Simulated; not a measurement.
# ScCdF3: one candidate of a structure search

The task: take a trial cell of ScCdF3 to zero force and stress.

Computed with an electronic-structure code (DFT PBE, scalar-relativistic, plane waves, PAW, unless a step's input says otherwise).

## (1) The system as given

Symmetry: P6/mmm, No. 191, hexagonal system. Conventional cell: a = 3.325 Å, b = 3.325 Å, c = 7.875 Å, α = 90.00°, β = 90.00°, γ = 120.00°. Sc (site symmetry 6/mmm) has 6 F at 1.66 Å as nearest neighbours. Around Cd (site symmetry 6/mmm) lie 6 Cd at 3.32 Å. Around F (site symmetry mmm) lie 2 Sc at 1.66 Å and 4 F at 1.66 Å.

As a file:

```
Sc Cd F
1.0
     3.32452    0.00000    0.00000
    -1.66226    2.87912    0.00000
     0.00000    0.00000    7.87539
Sc Cd F
1 1 3
Cartesian
  0.0000 0.0000 0.0000
  0.0000 0.0000 3.9377
  1.6623 0.0000 0.0000
  -0.8311 1.4396 0.0000
  0.8311 1.4396 0.0000
```

A structure generator made this guess: random cell by space group and Wyckoff sites (P6/mmm, No. 191). Lengths come from tabulated atomic sizes and are only a guess.

## (2) A first look at the guess

input.yaml

```yaml
crystal:
  lattice:
    - [3.32451796, 0.0, 0.0]
    - [-1.66225898, 2.87911701, 0.0]
    - [0.0, 0.0, 7.87539436]
  atoms:
    - { symbol: Sc, position: [0.0, 0.0, 0.0] }
    - { symbol: Cd, position: [0.0, 0.0, 0.5] }
    - { symbol: F, position: [0.5, 0.0, 0.0] }
    - { symbol: F, position: [0.0, 0.5, 0.0] }
    - { symbol: F, position: [0.5, 0.5, 0.0] }
basis:
  ecutwfc: 420
kpoints:
  mp_grid: { grid: [6, 6, 2] }
hamiltonian:
  xc: pbe
scf:
  occupations: { method: gaussian, width: 0.1 }
  lower_state_search: "off"
output:
  forces: true
  stress: true
  eigenvalues: true
```

Command:

```
$ dft run input.yaml --threads 1 --pin off --max-ram 2048MiB --backend cpu --events-out ev --progress --plain --runs-dir out
```

The log of the run (excerpt; [...] marks lines left out):

```text
Warning: RAYON_NUM_THREADS=1 ignored (pool sized by the plan → 1); use --threads N
[...]
Pseudopotentials: kind: paw
Pseudopotential: Sc, paw, valence charge 11, recommended cutoff 420 eV (normal), Sc.paw
Pseudopotential: Cd, paw, valence charge 20, recommended cutoff 420 eV (normal), Cd.paw
Pseudopotential: F, paw, valence charge 7, recommended cutoff 420 eV (normal), F.paw
Functional definition: PBE
[...]
Crystal: 5 atoms, lattice volume = 75.381 Å³
Basis set: ecut = 420 eV, 1491 PW (Γ), exchange–correlation on 48×48×108 points (8 copies of the dense FFT grid, shifted against one another)
Bands: 32, of which v1, the nominal top of the filled ones, is band 26 counted from 1 (25 counted from 0)
Symmetry: 24 space group operations
[...]
SCF converged after 10 iterations
Free energy (F): -12795.824731 eV
[...]
E sigma→0 (E₀):  -12795.813939 eV
Entropy (-TS):   -0.021584 eV (-4.317 meV/atom)
Fermi energy:    9.216683 eV
[...]
--- Forces (eV/Å), atoms counted from 1 ---
  atom   1  Sc    -0.00000000     0.00000000     0.00000000
  atom   2  Cd    -0.00000000    -0.00000000     0.00000000
  atom   3  F      0.00000000    -0.00000000     0.00000000
  atom   4  F      0.00000000     0.00000000     0.00000000
  atom   5  F     -0.00000000     0.00000000     0.00000000
[...]
--- Stress (GPa, compression-positive) ---
      208.292330       0.000000       0.000000
        0.000000     208.292330       0.000000
        0.000000       0.000000      -3.788757
  P = ⅓ Tr σ = 137.5986 GPa (1375.986 kbar)
--- Band table (eV; the first three rows and the last of 14) ---
[...]
```

It took 1.9 s on 1 thread of Arm Neoverse V2, shared host; peak memory 0.34 GiB.

From the probe: pressure 137.6 GPa, largest force 0.00 eV/Å, gap on this mesh none (metal). A guess like this is first relaxed loosely on the coarse mesh.

## (3) Spin check on a coarse mesh

input.yaml: that of step 2 with these lines changed.

```diff
@@ -8,5 +8,5 @@
     - { symbol: Cd, position: [0.0, 0.0, 0.5] }
-    - { symbol: F, position: [0.5, 0.0, 0.0] }
-    - { symbol: F, position: [0.0, 0.5, 0.0] }
-    - { symbol: F, position: [0.5, 0.5, 0.0] }
+    - { symbol: F, position: [0.5, 0.0, 0.0], spin: 1.0 }
+    - { symbol: F, position: [0.0, 0.5, 0.0], spin: 1.0 }
+    - { symbol: F, position: [0.5, 0.5, 0.0], spin: 1.0 }
 basis:
@@ -24 +24,4 @@
   eigenvalues: true
+  populations: true
+magnetization:
+  spin_polarized: true
```

Command:

```
$ dft run input.yaml --threads 1 --pin off --max-ram 2048MiB --backend cpu --events-out ev --progress --plain --runs-dir out
```

The log of the run (excerpt; [...] marks lines left out):

```text
[...]
SCF converged after 28 iterations
Magnetization: 0.0249 μB (26.0125 up, 25.9875 down)
Absolute magnetization: 0.2238 μB (∫|ρ↑−ρ↓|, with the PAW one-centre terms)
Spin contamination: 0.0326 ħ² per cell (⟨S²⟩ above its minimum at these occupations)
[...]
        0.000000     208.146275       0.000000
        0.000000       0.000000      -3.811266
  P = ⅓ Tr σ = 137.4938 GPa (1374.938 kbar)
--- Band table (eV; the first three rows and the last of 28) ---
[...]
--- Löwdin populations: 5 sites ---
  site symbol       q [e]    m [muB]
     0     Sc     10.3945    -0.0461
     1     Cd     19.6290     0.0016
     2      F      7.1471     0.0416
     3      F      7.1471     0.0416
     4      F      7.1471     0.0416
  spilling = 0.010292 (of n_electrons = 52.000000)
```

It took 8.7 s on 1 thread of Arm Neoverse V2, shared host; peak memory 0.36 GiB.

Per atom:

```
atom  moment in the atom's sphere (μB)  Löwdin electrons
 Sc1                              0.00             10.39
 Cd2                             -0.01             19.63
  F3                              0.04              7.15
  F4                              0.04              7.15
  F5                              0.04              7.15
```

The Löwdin counts miss 0.54 of the 52 electrons, which the atomic orbitals do not span, so they are no charges.

The same cell is solved with trial moments on F. The largest site moment that stays is 0.04 μB and the cell's total 0.02 μB. The workflow keeps spin only above 0.25 μB on a site, so the next run goes without spin.

[end of part 1 of 3]
